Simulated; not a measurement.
# Zn: a closer look at a trial structure

The task, for Zn: compute bands, density of states and charges.

Program: an electronic-structure code. Level of theory: DFT PBE, scalar-relativistic, plane waves, PAW. These are calculated values, not measurements.

2 further runs of the same task are left out: 1 that didn't finish, 1 set aside as unsound or not needed. Runs told in other sessions of the task aren't counted.

## 1. Starting point

Symmetry: I4/mmm, No. 139, tetragonal system. Conventional cell: a = 3.444 Å, b = 3.444 Å, c = 2.613 Å, α = 90.00°, β = 90.00°, γ = 90.00°. Around Zn (site symmetry 4/mmm) lie 10 Zn at 2.61 to 2.76 Å.

Structure file:

```cif
data_structure
_symmetry_space_group_name_H-M 'P 1'
_symmetry_Int_Tables_number 1
_cell_length_a 2.7639
_cell_length_b 2.7639
_cell_length_c 2.7639
_cell_angle_alpha 102.914
_cell_angle_beta 102.914
_cell_angle_gamma 123.575
_cell_volume 15.50
loop_
_atom_site_label
_atom_site_type_symbol
_atom_site_fract_x
_atom_site_fract_y
_atom_site_fract_z
_atom_site_occupancy
Zn1 Zn 0.00000 0.00000 0.00000 1
```

It is the end of an earlier relaxation with the same method, from a database cell with other species swapped in; it is a trial structure. At a tolerance of 0.05 Å it has space group I4/mmm (No. 139); it has 15.50 Å³/atom, an uncorrected energy of +0.02 eV/atom over the standard state.

## 2. Bands, states and charges

Contents of input.yaml:

```yaml
crystal:
  lattice:
    - [-1.7221678116, 1.7221678116, 1.3065927057]
    - [1.7221678116, -1.7221678116, 1.3065927057]
    - [1.7221678116, 1.7221678116, -1.3065927057]
  atoms:
    - { symbol: Zn, position: [0.0, 0.0, 0.0] }
basis:
  ecutwfc: 420
kpoints:
  mp_grid: { grid: [26, 26, 26] }
  band_path:
    path:
      - [[0.0, 0.0, 0.0], [0.0, 0.0, 0.5], [-0.5, 0.5, 0.5], [0.0, 0.0, 0.0], [0.3939029, 0.3939029, -0.3939029]]
      - [[-0.3939029, 0.6060971, 0.3939029], [-0.5, 0.5, 0.5]]
      - [[0.0, 0.0, 0.5], [0.25, 0.25, 0.25], [0.0, 0.5, 0.0], [0.0, 0.0, 0.0]]
    npoints: 14
hamiltonian:
  xc: pbe
scf:
  occupations: { method: gaussian, width: 0.1 }
  n_extra_bands: 6
output:
  forces: true
  stress: true
  eigenvalues: true
  populations: true
  dos: { projected: true, de: 0.02, nscf_kmesh: { grid: [32, 32, 32] } }
  bader: true
  write_density: true
  write_potential: true
  elf: true
  volumetric_format: npy
```

Run with:

```bash
$ dft run input.yaml --threads 1 --pin off --max-ram 2560MiB --backend cpu --events-out ev --progress --plain --runs-dir out
```

Log:

```text
Warning: RAYON_NUM_THREADS=1 ignored (pool sized by the plan → 1); use --threads N
scf.n_extra_bands = 6 over 6 filled bands (N_el = 12.0): the run solves 12 bands
Engine: dft, x86_64-unknown-linux-gnu
Pseudopotentials: kind: paw
Pseudopotential: Zn, paw, valence charge 12, recommended cutoff 420 eV (normal), Zn.paw
Functional definition: PBE
  parameter kappa = 0.804
  parameter beta = 0.06672455060314922
  exchange = pbe_x(kappa = kappa, mu = beta*pi^2/3)
  correlation = pbe_c(beta = beta)
Crystal: 1 atoms, lattice volume = 15.501 Å³
Basis set: ecut = 420 eV, 325 PW (Γ), exchange–correlation on 40×40×40 points (8 copies of the dense FFT grid, shifted against one another)
Bands: 12, of which v1, the nominal top of the filled ones, is band 6 counted from 1 (5 counted from 0)
Symmetry: 16 space group operations
Space group: I4/mmm (ITA 139), of the structure as read, at distance tolerance 2.5e-5 Å
k-points: 1330 of 17576
Non-local potential: Zn, projectors of the file, l = 0: 2, l = 1: 2, l = 2: 3, l = 3: 1
PAW form: soft (Blöchl's): semilocal exchange-correlation on the pseudo side does not see the compensation charge
PAW one-centre angular grid: Zn, 590 points (default); XC on 64 Gauss nodes
Initial density: superposition of atomic densities (neutral atoms: chi_scale 0, normalization atom), corrected by the library's trained network
Initial wavefunctions: pseudopotential atomic-orbital guess
Functional: x = pbe(κ = 0.804, μ = 0.2195149727645171), c = pbe(β = 0.06672455060314922)
SCF iter   1: F=—  HF=-3319.013342 eV  |F-HF|=—  |Δ(HF+E_count)|=         —  Δρ=2.46e-3  dr2=5.72e-4  ethr=1.77e-3  ⟨swp⟩=4.9  Hψ=95363  notcnv=0  defer=45
preconditioner: auto → none  [metal: Δε(μ)=0.004 eV  Ē_g=20.933 eV  σ=0.100 eV  W_gap=0.02  n_scr=4 (ndim 8)  ℏωp=32.7 eV  f_vac=0.000  D(μ)=0.25/eV (n_scr^D=0)  sad-step TF]
SCF iter   2: F=—  HF=-3319.013049 eV  |F-HF|=—  |Δ(HF+E_count)|=   2.92e-4  Δρ=1.49e-3  dr2=1.84e-4  ethr=4.76e-6  ⟨swp⟩=2.1  Hψ=33795  notcnv=0  defer=79
SCF iter   3: F=—  HF=-3319.012950 eV  |F-HF|=—  |Δ(HF+E_count)|=   9.95e-5  Δρ=5.03e-4  dr2=2.57e-5  ethr=1.54e-6  ⟨swp⟩=2.0  Hψ=20845  notcnv=0  defer=79
SCF iter   4: F=—  HF=-3319.012951 eV  |F-HF|=—  |Δ(HF+E_count)|=   1.59e-6  Δρ=1.66e-4  dr2=2.53e-6  ethr=2.14e-7  ⟨swp⟩=2.0  Hψ=22029  notcnv=0  defer=79
SCF iter   5: F=—  HF=-3319.012951 eV  |F-HF|=—  |Δ(HF+E_count)|=   3.10e-7  Δρ=4.81e-5  dr2=2.23e-7  ethr=2.10e-8  ⟨swp⟩=2.5  Hψ=22130  notcnv=0  defer=79
SCF iter   6: F=-3319.012951 eV  HF=-3319.012951 eV  |F-HF|=3.16e-9  |Δ(HF+E_count)|=   5.21e-8  Δρ=5.40e-6  dr2=2.78e-9  ethr=8.33e-10  ⟨swp⟩=10.4  Hψ=99153  notcnv=0
SCF 1 converged in 6 iterations: F = -3319.012951 eV  dr2 = 2.78e-9
NSCF: frozen V_eff on 115 k-points
NSCF: frozen V_eff on 2393 k-points
SCF converged after 6 iterations
Free energy (F): -3319.012951 eV
Harris-Foulkes:  -3319.012951 eV  (|F-HF|=3.16e-9)
Internal energy: -3319.011684 eV  (E = F + TS)
E sigma→0 (E₀):  -3319.012317 eV
Entropy (-TS):   -0.001267 eV (-1.267 meV/atom)
Fermi energy:    10.646662 eV
--- Per-component energies (eV) ---
  E_band       = 45.851022
  E_kinetic    = 130.897617
  E_local      = -1552.096210  (includes V_loc(G=0)·N_el)
  E_nonlocal   = 610.486149
  E_hartree    = 650.342293
  E_xc         = -137.667955
  E_vxc        = -52.540232  (∫ρ·V_xc dr)
  E_paw        = -1824.700615  (= ΣΔE_a)
  E_vpaw       = -391.577853  (= ΣTr[D̂ρ^β])
  E_aug_tail   = -0.000365  (compensation charges beyond the density's cutoff)
  E_ewald      = -1196.272598
  E_smearing   = -0.001267  (= −TS)
  E_closure    = 0.000000  (closes the sum)
  Σ components = -3319.012951   (vs F -3319.012951, Δ=0.00e0)
--- Forces (eV/Å), atoms counted from 1 ---
  atom   1  Zn    -0.00000000     0.00000000     0.00000000
  max |Σ_I F_I| component: 1.97e-31 eV/Å
--- Stress (GPa, compression-positive) ---
       -0.031401       0.000000       0.000000
        0.000000      -0.031401      -0.000000
       -0.000000       0.000000      -0.040908
  P = ⅓ Tr σ = -0.0346 GPa (-0.346 kbar)
--- Band table (eV; the first three rows and the last of 1330) ---
  k-point 0: bands = ["0.5107", "2.8050", "3.1029", "3.3809", "3.3809", "3.6847", "25.2480", "25.2480", "28.0161", "29.7311", "33.9518", "34.3482"]
  k-point 1: bands = ["0.5486", "2.8091", "3.1006", "3.3793", "3.3877", "3.6813", "24.4524", "25.2928", "28.4441", "30.1608", "33.6075", "34.1066"]
  k-point 2: bands = ["0.6615", "2.8217", "3.0944", "3.3745", "3.4078", "3.6714", "22.9668", "25.4263", "28.8055", "31.4549", "32.8858", "33.5537"]
  k-point 1329: bands = ["2.4004", "2.5378", "3.8228", "3.8228", "3.8787", "12.5342", "12.5342", "14.9273", "17.3893", "21.8496", "25.9701", "44.6726"]
--- Löwdin populations: 1 site ---
  site symbol       q [e]
     0     Zn     11.4763
  spilling = 0.043644 (of n_electrons = 12.000000)
--- Bader charges: 1 site ---
  site symbol  charge [e]  shift [e]
     0     Zn      0.0000     0.0000
  estimated error of the sums over rays = 2.3e-7 e
```

Wall time 92 s (1 thread of Intel Xeon at 2.50GHz (Skylake/Cascade Lake), shared host); peak memory 0.6 GiB.

Per atom:

| atom | Löwdin electrons | Bader charge (e) | Bader volume (Å³) |
| --- | --- | --- | --- |
| Zn1 | 11.48 | +0.00 | 15.5 |

The Löwdin counts miss 0.52 of the 12 electrons, which the atomic orbitals do not span, so they are no charges.

bands.tsv at the labelled points (eV, zero at the Fermi level; the bands nearest the Fermi level):

```tsv
point	band 3	band 4	band 5	band 6	band 7	band 8	band 9
Γ	-7.54	-7.27	-7.27	-6.96	14.60	14.60	17.37
X	-7.38	-7.18	-6.78	-3.29	-2.52	16.84	18.44
M	-6.82	-6.82	-6.77	1.89	1.89	4.28	6.74
Γ	-7.54	-7.27	-7.27	-6.96	14.60	14.60	17.37
Z	-7.13	-7.13	-6.86	3.25	3.25	4.48	5.08
Z0	-7.13	-7.13	-6.86	3.25	3.25	4.48	5.08
M	-6.82	-6.82	-6.77	1.89	1.89	4.28	6.74
X	-7.38	-7.18	-6.78	-3.29	-2.52	16.84	18.44
P	-7.52	-7.13	-6.84	1.57	2.77	3.42	3.42
N	-7.16	-6.83	-6.74	-1.69	0.62	10.13	10.93
Γ	-7.54	-7.27	-7.27	-6.96	14.60	14.60	17.37
```

States per cell in windows of 1 eV, from dos.tsv and pdos.tsv (zero at the Fermi level):

| from | to | total | Zn 4s | Zn 3d |
| --- | --- | --- | --- | --- |
| -8 | -7 | 7.53 | 0.14 | 7.37 |
| -7 | -6 | 1.79 | 0.11 | 1.67 |
| -6 | -5 | 0.22 | 0.15 | 0.05 |
| -5 | -4 | 0.23 | 0.17 | 0.03 |
| -4 | -3 | 0.25 | 0.18 | 0.02 |
| -3 | -2 | 0.27 | 0.17 | 0.02 |
| -2 | -1 | 0.32 | 0.16 | 0.01 |
| -1 | 0 | 0.28 | 0.10 | 0.01 |
| 0 | 1 | 0.25 | 0.07 | 0.00 |
| 1 | 2 | 0.34 | 0.12 | 0.01 |
| 2 | 3 | 0.38 | 0.09 | 0.00 |
| 3 | 4 | 0.36 | 0.06 | 0.00 |
| 4 | 5 | 0.36 | 0.04 | 0.00 |
| 5 | 6 | 0.37 | 0.03 | 0.00 |

A further 1 or so states lie below the table's range.

Axes a, b and c in the maps are those of this run's conventional cell (a, b, c = 3.444, 3.444, 2.613 Å).

Density in a lattice plane of the grid's cell (edges 3.44 and 2.61 Å, at 0.000 of the third edge), which holds Zn.

Values in e/Å³, 10 rows by 12 columns:
```
22.97 10.66  1.65  0.49  0.19  0.12  0.10  0.12  0.19  0.49  1.65 10.66
 4.25  2.43  0.80  0.33  0.16  0.12  0.10  0.12  0.16  0.33  0.80  2.43
 0.81  0.65  0.38  0.22  0.14  0.11  0.10  0.11  0.14  0.22  0.38  0.65
 0.36  0.32  0.24  0.17  0.13  0.11  0.10  0.11  0.13  0.17  0.24  0.32
 0.27  0.25  0.20  0.16  0.13  0.11  0.10  0.11  0.13  0.16  0.20  0.25
 0.36  0.32  0.24  0.17  0.13  0.11  0.10  0.11  0.13  0.17  0.24  0.32
 0.81  0.65  0.38  0.22  0.14  0.11  0.10  0.11  0.14  0.22  0.38  0.65
 4.25  2.43  0.80  0.33  0.16  0.12  0.10  0.12  0.16  0.33  0.80  2.43
22.98 10.66  1.65  0.49  0.19  0.12  0.10  0.12  0.19  0.49  1.65 10.66
45.69 20.23  2.41  0.59  0.20  0.12  0.10  0.12  0.20  0.59  2.41 20.23
```
Columns run along the first of these edges and rows up along the second, over one cell in 12 and 10 even steps from the bottom left corner. Atoms in the plane (fractional): Zn at (0.00, 0.00).

ELF in the same plane.

Ten even steps from '0' (0.00) to '9' (0.40):
```
000013444444444444431000
000124444554445544442100
011244555554445555544211
233455555554445555555433
445555666554445566655554
666667776554445567776666
777888877654445677888877
999999987654445678999999
777888877654445677888877
666667776554445567776666
445555666554445566655554
233455555554445555555433
011244555554445555544211
000124444554445544442100
000013444444444444431000
000013444444444444431000
```
Columns run along the first of these edges and rows up along the second, over one cell in 24 and 16 even steps from the bottom left corner. Atoms in the plane (fractional): Zn at (0.00, 0.00).

Both are smooth fields of the valence electrons: close to the nuclei they are not physical.

## 3. Changing settings: dispersion d3bj, n_extra_bands 8

Contents of input.yaml:

```yaml
crystal:
  lattice:
    - [-1.7221678116, 1.7221678116, 1.3065927057]
    - [1.7221678116, -1.7221678116, 1.3065927057]
    - [1.7221678116, 1.7221678116, -1.3065927057]
  atoms:
    - { symbol: Zn, position: [0.0, 0.0, 0.0] }
basis:
  ecutwfc: 420
kpoints:
  mp_grid: { grid: [26, 26, 26] }
hamiltonian:
  xc: pbe
  dispersion: d3bj
scf:
  occupations: { method: gaussian, width: 0.1 }
  n_extra_bands: 8
output:
  forces: true
  eigenvalues: true
  stress: true
```

Run with:

```bash
$ dft run input.yaml --threads 1 --pin off --max-ram 2560MiB --backend cpu --events-out ev --progress --plain --runs-dir out
```

Log:

```text
Warning: RAYON_NUM_THREADS=1 ignored (pool sized by the plan → 1); use --threads N
scf.n_extra_bands = 8 over 6 filled bands (N_el = 12.0): the run solves 14 bands
Engine: dft, x86_64-unknown-linux-gnu
Pseudopotentials: kind: paw
Pseudopotential: Zn, paw, valence charge 12, recommended cutoff 420 eV (normal), Zn.paw
Functional definition: PBE
  parameter kappa = 0.804
  parameter beta = 0.06672455060314922
  exchange = pbe_x(kappa = kappa, mu = beta*pi^2/3)
  correlation = pbe_c(beta = beta)
Crystal: 1 atoms, lattice volume = 15.501 Å³
Basis set: ecut = 420 eV, 325 PW (Γ), exchange–correlation on 40×40×40 points (8 copies of the dense FFT grid, shifted against one another)
Bands: 14, of which v1, the nominal top of the filled ones, is band 6 counted from 1 (5 counted from 0)
Symmetry: 16 space group operations
Space group: I4/mmm (ITA 139), of the structure as read, at distance tolerance 2.5e-5 Å
k-points: 1330 of 17576
Non-local potential: Zn, projectors of the file, l = 0: 2, l = 1: 2, l = 2: 3, l = 3: 1
PAW form: soft (Blöchl's): semilocal exchange-correlation on the pseudo side does not see the compensation charge
PAW one-centre angular grid: Zn, 590 points (default); XC on 64 Gauss nodes
Initial density: superposition of atomic densities (neutral atoms: chi_scale 0, normalization atom), corrected by the library's trained network
Initial wavefunctions: pseudopotential atomic-orbital guess
Functional: x = pbe(κ = 0.804, μ = 0.2195149727645171), c = pbe(β = 0.06672455060314922)
SCF iter   1: F=—  HF=-3319.408305 eV  |F-HF|=—  |Δ(HF+E_count)|=         —  Δρ=2.47e-3  dr2=5.80e-4  ethr=1.77e-3  ⟨swp⟩=4.9  Hψ=104134  notcnv=0  defer=254
preconditioner: auto → none  [metal: Δε(μ)=0.004 eV  Ē_g=24.545 eV  σ=0.100 eV  W_gap=0.02  n_scr=4 (ndim 8)  ℏωp=32.7 eV  f_vac=0.000  D(μ)=0.25/eV (n_scr^D=0)  sad-step TF]
SCF iter   2: F=—  HF=-3319.407995 eV  |F-HF|=—  |Δ(HF+E_count)|=   3.10e-4  Δρ=1.50e-3  dr2=1.86e-4  ethr=4.84e-6  ⟨swp⟩=2.1  Hψ=36337  notcnv=0  defer=733
SCF iter   3: F=—  HF=-3319.407894 eV  |F-HF|=—  |Δ(HF+E_count)|=   1.00e-4  Δρ=5.04e-4  dr2=2.58e-5  ethr=1.55e-6  ⟨swp⟩=2.0  Hψ=21885  notcnv=0  defer=733
SCF iter   4: F=—  HF=-3319.407896 eV  |F-HF|=—  |Δ(HF+E_count)|=   1.68e-6  Δρ=1.62e-4  dr2=2.41e-6  ethr=2.15e-7  ⟨swp⟩=2.0  Hψ=23066  notcnv=0  defer=733
SCF iter   5: F=—  HF=-3319.407896 eV  |F-HF|=—  |Δ(HF+E_count)|=   2.32e-7  Δρ=4.65e-5  dr2=2.09e-7  ethr=2.01e-8  ⟨swp⟩=2.7  Hψ=23896  notcnv=0  defer=733
SCF iter   6: F=-3319.407896 eV  HF=-3319.407896 eV  |F-HF|=3.11e-9  |Δ(HF+E_count)|=   4.59e-8  Δρ=5.32e-6  dr2=2.70e-9  ethr=8.33e-10  ⟨swp⟩=7.0  Hψ=79351  notcnv=0
SCF 1 converged in 6 iterations: F = -3319.407896 eV  dr2 = 2.70e-9
SCF converged after 6 iterations
Free energy (F): -3319.407896 eV
Harris-Foulkes:  -3319.407896 eV  (|F-HF|=3.11e-9)
Internal energy: -3319.406629 eV  (E = F + TS)
E sigma→0 (E₀):  -3319.407262 eV
Entropy (-TS):   -0.001267 eV (-1.267 meV/atom)
Fermi energy:    10.646662 eV
--- Per-component energies (eV) ---
  E_band       = 45.851034
  E_kinetic    = 130.897617
  E_local      = -1552.096191  (includes V_loc(G=0)·N_el)
  E_nonlocal   = 610.486142
  E_hartree    = 650.342278
  E_xc         = -137.667956
  E_vxc        = -52.540233  (∫ρ·V_xc dr)
  E_paw        = -1824.700611  (= ΣΔE_a)
  E_vpaw       = -391.577864  (= ΣTr[D̂ρ^β])
  E_aug_tail   = -0.000365  (compensation charges beyond the density's cutoff)
  E_ewald      = -1196.272598
  E_disp       = -0.394945  (pairwise vdW)
  E_smearing   = -0.001267  (= −TS)
  E_closure    = -0.000000  (closes the sum)
  Σ components = -3319.407896   (vs F -3319.407896, Δ=0.00e0)
--- Forces (eV/Å), atoms counted from 1 ---
  atom   1  Zn     0.00000000     0.00000000     0.00000000
  max |Σ_I F_I| component: 9.86e-32 eV/Å
--- Stress (GPa, compression-positive) ---
       -4.170392       0.000000       0.000000
        0.000000      -4.170392      -0.000000
        0.000000       0.000000      -4.360443
  P = ⅓ Tr σ = -4.2337 GPa (-42.337 kbar)
--- Band table (eV; the first three rows and the last of 1330) ---
  k-point 0: bands = ["0.5107", "2.8050", "3.1029", "3.3809", "3.3809", "3.6847", "25.2480", "25.2480", "28.0161", "29.7311", "33.9518", "34.3482", "34.3482", "36.1365"]
  k-point 1: bands = ["0.5486", "2.8091", "3.1006", "3.3793", "3.3877", "3.6813", "24.4524", "25.2928", "28.4441", "30.1608", "33.6075", "34.1066", "34.3443", "35.5766"]
  k-point 2: bands = ["0.6615", "2.8217", "3.0944", "3.3745", "3.4078", "3.6714", "22.9668", "25.4263", "28.8055", "31.4549", "32.8858", "33.5537", "34.3467", "34.8797"]
  k-point 1329: bands = ["2.4004", "2.5378", "3.8228", "3.8228", "3.8787", "12.5342", "12.5342", "14.9273", "17.3893", "21.8496", "25.9701", "44.6726", "47.1056", "47.1056"]
```

Wall time 29 s (1 thread of Intel Xeon at 2.50GHz (Skylake/Cascade Lake), shared host); peak memory 0.58 GiB.

| run | ending | energy change | pressure (GPa) | gap (eV) | force (eV/Å) | cycles | time |
| --- | --- | --- | --- | --- | --- | --- | --- |
| step 2 | converged | 0 | 0.0 | 0.00 | 0.00 | 6 | 92 s |
| variant | converged | -394.9 meV/atom (offset of the dispersion model) | -4.2 | 0.00 | 0.00 | 6 | 29 s |

Changing the dispersion term and band count moves the energy by -394.9 meV/atom, and the pressure goes from 0.0 to -4.2 GPa. The dispersion term adds attraction between atoms and pulls the pressure down.

## 4. Outcome

| quantity | value |
| --- | --- |
| gap | none (metal) |
| states at the Fermi level | 0.26 per eV per cell |
| Bader charges | Zn +0.00 e |

In words: There is no gap at this level.
